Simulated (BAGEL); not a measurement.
# C3H11AlO (SMILES C[Al-](C)(C)[OH2+]), step by step

Aim: a single-point energy (HF/cc-pVDZ), then the energy (NEVPT2(2,2)/cc-pVDZ) of C3H11AlO. 

Program for the calculation: BAGEL 1.2.2.

1 further run of the same task is left out (set aside as unsound or not needed).

**1. The structure to begin with**

The species is C3H11AlO (16 atoms), meant as a singlet with charge 0. SMILES: `C[Al-](C)(C)[OH2+]`. The C4–H13 distance was set to 2.521 Å, away from the relaxed value. At this shape a bond of the SMILES string is far longer than usual.

Bond lengths: C1–Al2 1.979 Å, Al2–C3 1.979 Å, Al2–C4 1.966 Å, Al2–O5 2.056 Å, C1–H6 1.097 Å, C1–H7 1.096 Å, C1–H8 1.097 Å, C3–H9 1.097 Å, C3–H10 1.097 Å, C3–H11 1.096 Å, C4–H12 1.095 Å, C4–H14 1.095 Å, O5–H15 0.964 Å, O5–H16 0.964 Å. Some angles: C1–Al2–C3 117.8°, C1–Al2–C4 117.9°, C1–Al2–O5 96.3°, C3–Al2–C4 118.0°, C3–Al2–O5 96.3°, C4–Al2–O5 102.6°, Al2–C1–H6 113.5°, Al2–C1–H7 110.5°, Al2–C1–H8 113.0°, Al2–C3–H9 113.0°.

**2. The energy at HF/cc-pVDZ (density fitting with svp-jkfit) (run 1)**

input.json

```json
{ "bagel" : [

{
  "title" : "molecule",
  "basis" : "cc-pvdz.json",
  "df_basis" : "svp-jkfit",
  "angstrom" : true,
  "geometry" : [
    { "atom" : "C", "xyz" : [      -1.502301,       1.477801,      -0.867954 ] },
    { "atom" : "Al", "xyz" : [      -0.778741,       0.614161,       0.759176 ] },
    { "atom" : "C", "xyz" : [       0.834609,       1.409061,       1.585236 ] },
    { "atom" : "C", "xyz" : [      -1.075071,      -1.316449,       0.987286 ] },
    { "atom" : "O", "xyz" : [      -2.132561,       1.433321,       2.072346 ] },
    { "atom" : "H", "xyz" : [      -1.450071,       2.572771,      -0.841994 ] },
    { "atom" : "H", "xyz" : [      -0.933371,       1.169331,      -1.752504 ] },
    { "atom" : "H", "xyz" : [      -2.543531,       1.200291,      -1.072964 ] },
    { "atom" : "H", "xyz" : [       0.979229,       1.098591,       2.627316 ] },
    { "atom" : "H", "xyz" : [       0.842979,       2.505301,       1.561786 ] },
    { "atom" : "H", "xyz" : [       1.737209,       1.088781,       1.052356 ] },
    { "atom" : "H", "xyz" : [      -0.880921,      -1.650529,       2.011946 ] },
    { "atom" : "H", "xyz" : [       0.454110,      -2.651670,      -0.507280 ] },
    { "atom" : "H", "xyz" : [      -2.098031,      -1.614679,       0.734576 ] },
    { "atom" : "H", "xyz" : [      -1.673161,       1.976601,       2.722336 ] },
    { "atom" : "H", "xyz" : [      -2.745191,       2.007671,       1.599656 ] }
  ]
},

{
  "title" : "hf"
},

{
  "title" : "print",
  "file" : "orbitals.molden",
  "orbitals" : true
}

]}
```

The basis set cc-pVDZ is read from a file made from the Basis Set Exchange's data (not shown).

Run with:

```
$ BAGEL_NUM_THREADS=1 BAGEL input.json > input.out
```

The program printed:

```text
* using 1 threads per process

  ===============================================================
  ===============================================================

  *** Geometry ***

  { "atom" : "C", "xyz" : [     -2.838937,      2.792639,     -1.640195 ] },
  { "atom" : "Al", "xyz" : [     -1.471607,      1.160596,      1.434635 ] },
  { "atom" : "C", "xyz" : [      1.577182,      2.662739,      2.995662 ] },
  { "atom" : "C", "xyz" : [     -2.031590,     -2.487728,      1.865700 ] },
  { "atom" : "O", "xyz" : [     -4.029956,      2.708584,      3.916166 ] },
  { "atom" : "H", "xyz" : [     -2.740237,      4.861833,     -1.591138 ] },
  { "atom" : "H", "xyz" : [     -1.763816,      2.209715,     -3.311753 ] },
  { "atom" : "H", "xyz" : [     -4.806577,      2.268221,     -2.027608 ] },
  { "atom" : "H", "xyz" : [      1.850475,      2.076036,      4.964908 ] },
  { "atom" : "H", "xyz" : [      1.592999,      4.734333,      2.951348 ] },
  { "atom" : "H", "xyz" : [      3.282849,      2.057498,      1.988665 ] },
  { "atom" : "H", "xyz" : [     -1.664699,     -3.119048,      3.802027 ] },
  { "atom" : "H", "xyz" : [      0.858144,     -5.010930,     -0.958620 ] },
  { "atom" : "H", "xyz" : [     -3.964704,     -3.051301,      1.388147 ] },
  { "atom" : "H", "xyz" : [     -3.161816,      3.735235,      5.144469 ] },
  { "atom" : "H", "xyz" : [     -5.187659,      3.793948,      3.022912 ] },

  Number of auxiliary basis functions:      628

  Since a DF basis is specified, we compute 2- and 3-index integrals:
    o Being stored without compression. Storage requirement is 0.084 GB

  Number of basis functions:      129
  Number of electrons      :       50

    * METHOD: MOLECULE                             0.58

  *** RHF ***

  === Nuclear Repulsion ===
   232.5627873952

      * DIIS with orbital gradients will be used.

  === RHF iteration (cc-pvdz.json) ===
      0       -436.15670644          0.01641769           0.17
      1       -436.44318338          0.01152805           0.17
      2       -436.61761150          0.00173130           0.18
      3       -436.62372387          0.00083408           0.18
      4       -436.62503126          0.00015034           0.18
      5       -436.62512019          0.00007070           0.18
      6       -436.62513378          0.00003082           0.18
      7       -436.62513783          0.00001034           0.17
      8       -436.62513814          0.00000506           0.17
      9       -436.62513826          0.00000252           0.17
     10       -436.62513829          0.00000136           0.18
     11       -436.62513830          0.00000057           0.18
     12       -436.62513830          0.00000025           0.18
     13       -436.62513830          0.00000009           0.18
     14       -436.62513830          0.00000004           0.18
     15       -436.62513830          0.00000002           0.17
     16       -436.62513830          0.00000001           0.18
    * SCF iteration converged.

    * Permanent dipole moment:
           (    1.661183,    -1.944026,    -1.637297) a.u.

    * METHOD: HF                                   3.39

    * METHOD: PRINT                                0.04

  ===============================================================
```

Wall time 4.2 s (1 thread of Arm Neoverse V1, shared host); peak memory 0.25 GiB.

**3. A single-point energy at NEVPT2(2,2)/cc-pVDZ (density fitting with svp-jkfit) (run 2)**

Edit input.json of step 2 so:

```diff
@@ -6,3 +6,3 @@
   "df_basis" : "svp-jkfit",
-  "angstrom" : true,
+  "angstrom" : "true",
   "geometry" : [
@@ -27,11 +27,9 @@
 
-{
-  "title" : "hf"
-},
+{ "title" : "hf" },
 
-{
-  "title" : "print",
-  "file" : "orbitals.molden",
-  "orbitals" : true
-}
+{ "title" : "casscf", "nstate" : 1, "nact" : 2, "nclosed" : 24, "active" : [25, 26], "maxiter" : 200, "natocc" : "true" },
+
+{ "title" : "nevpt2", "nstate" : 1, "nact" : 2, "nclosed" : 24, "active" : [25, 26], "maxiter" : 200, "natocc" : "true", "ncore" : 9 },
+
+{ "title" : "print", "file" : "orbitals.molden", "orbitals" : "true" }
```

The basis set cc-pVDZ is read from a file made from the Basis Set Exchange's data (not shown).

Run with:

```
$ BAGEL_NUM_THREADS=1 BAGEL input.json > input.out
```

The program printed:

```text
* using 1 threads per process

  ===============================================================
  ===============================================================

  *** Geometry ***

  { "atom" : "C", "xyz" : [     -2.838937,      2.792639,     -1.640195 ] },
  { "atom" : "Al", "xyz" : [     -1.471607,      1.160596,      1.434635 ] },
  { "atom" : "C", "xyz" : [      1.577182,      2.662739,      2.995662 ] },
  { "atom" : "C", "xyz" : [     -2.031590,     -2.487728,      1.865700 ] },
  { "atom" : "O", "xyz" : [     -4.029956,      2.708584,      3.916166 ] },
  { "atom" : "H", "xyz" : [     -2.740237,      4.861833,     -1.591138 ] },
  { "atom" : "H", "xyz" : [     -1.763816,      2.209715,     -3.311753 ] },
  { "atom" : "H", "xyz" : [     -4.806577,      2.268221,     -2.027608 ] },
  { "atom" : "H", "xyz" : [      1.850475,      2.076036,      4.964908 ] },
  { "atom" : "H", "xyz" : [      1.592999,      4.734333,      2.951348 ] },
  { "atom" : "H", "xyz" : [      3.282849,      2.057498,      1.988665 ] },
  { "atom" : "H", "xyz" : [     -1.664699,     -3.119048,      3.802027 ] },
  { "atom" : "H", "xyz" : [      0.858144,     -5.010930,     -0.958620 ] },
  { "atom" : "H", "xyz" : [     -3.964704,     -3.051301,      1.388147 ] },
  { "atom" : "H", "xyz" : [     -3.161816,      3.735235,      5.144469 ] },
  { "atom" : "H", "xyz" : [     -5.187659,      3.793948,      3.022912 ] },

  Number of auxiliary basis functions:      628

  Since a DF basis is specified, we compute 2- and 3-index integrals:
    o Being stored without compression. Storage requirement is 0.084 GB

  Number of basis functions:      129
  Number of electrons      :       50

    * METHOD: MOLECULE                             0.58

  *** RHF ***

  === Nuclear Repulsion ===
   232.5627873952

      * DIIS with orbital gradients will be used.

  === RHF iteration (cc-pvdz.json) ===
      0       -436.15670644          0.01641769           0.18
      1       -436.44318338          0.01152805           0.17
      2       -436.61761150          0.00173130           0.17
      3       -436.62372387          0.00083408           0.18
      4       -436.62503126          0.00015034           0.17
      5       -436.62512019          0.00007070           0.17
      6       -436.62513378          0.00003082           0.18
      7       -436.62513783          0.00001034           0.18
      8       -436.62513814          0.00000506           0.18
      9       -436.62513826          0.00000252           0.18
     10       -436.62513829          0.00000136           0.18
     11       -436.62513830          0.00000057           0.18
     12       -436.62513830          0.00000025           0.18
     13       -436.62513830          0.00000009           0.17
     14       -436.62513830          0.00000004           0.18
     15       -436.62513830          0.00000002           0.17
     16       -436.62513830          0.00000001           0.18
    * SCF iteration converged.

    * Permanent dipole moment:
           (    1.661183,    -1.944026,    -1.637297) a.u.

    * METHOD: HF                                   3.37

  ---------------------------
      CASSCF calculation
  ---------------------------

    ==== Active orbitals : =====
         Orbital 25
         Orbital 26
    ============================

    * nstate   :      1
    * nclosed  :     24
    * nact     :      2
    * nvirt    :    103
  === CASSCF iteration (cc-pvdz.json) ===

    * Using the second-order algorithm

      0  0      -436.67565587     4.01e-03      0.05

      1  0      -436.70470595     8.89e-04      1.07

      2  0      -436.70560431     2.67e-04      0.98

      3  0      -436.70566046     7.51e-05      1.05

      4  0      -436.70566464     2.06e-05      1.02

      5  0      -436.70566496     5.63e-06      1.02

      6  0      -436.70566498     1.54e-06      1.02

      7  0      -436.70566498     4.19e-07      1.03

      8  0      -436.70566498     1.15e-07      0.95

      9  0      -436.70566498     3.13e-08      0.90

     10  0      -436.70566498     8.53e-09      0.78

    * Second-order optimization converged. *

     guess   0:   closed 1.                   open ..

  === FCI iteration ===

      0  0      -436.61034269     8.94e-02      0.00
      1  0      -436.69912634     2.39e-02      0.00
      2  0 *    -436.70566498     2.47e-16      0.00

     * ci vector, state   0, <S^2> = 0.0000
       2.     0.8804011739
       .2    -0.4742296628

    * METHOD: CASSCF                              10.25

    * freezing 9 orbitals

  === DF-NEVPT2 calculation ===

    * 3-index integral transformation done
    * assembly done

      NEVPT2 correlation energy:   -0.6896375105      0.69

          (+0)     -0.6440955441
          (+0)'    -0.0093856152
          (+1)     -0.0068004022
          (+1)'    -0.0000000000
          (+2)     -0.0002484093
          (-1)     -0.0280482806
          (-1)'     0.0000000000
          (-2)     -0.0010592591

      NEVPT2 total energy:       -437.3953024917

    * METHOD: NEVPT2                               1.03

    * METHOD: PRINT                                0.04

  ===============================================================
```

Run time: 16 s. Hardware: 1 thread of Arm Neoverse V1, shared host; peak memory 0.25 GiB.

**4. Outcome**

| quantity | value |
| --- | --- |
| run 1, HF/cc-pVDZ: total energy | -436.62514 Eh |
| run 1, HF/cc-pVDZ: dipole moment | 7.72 D |
| run 1, HF/cc-pVDZ: HOMO energy | -7.85 eV |
| run 1, HF/cc-pVDZ: LUMO energy | 0.77 eV |
| run 1, HF/cc-pVDZ: HOMO–LUMO gap | 8.62 eV |
| run 2, NEVPT2(2,2)/cc-pVDZ: total energy | -437.39530 Eh |
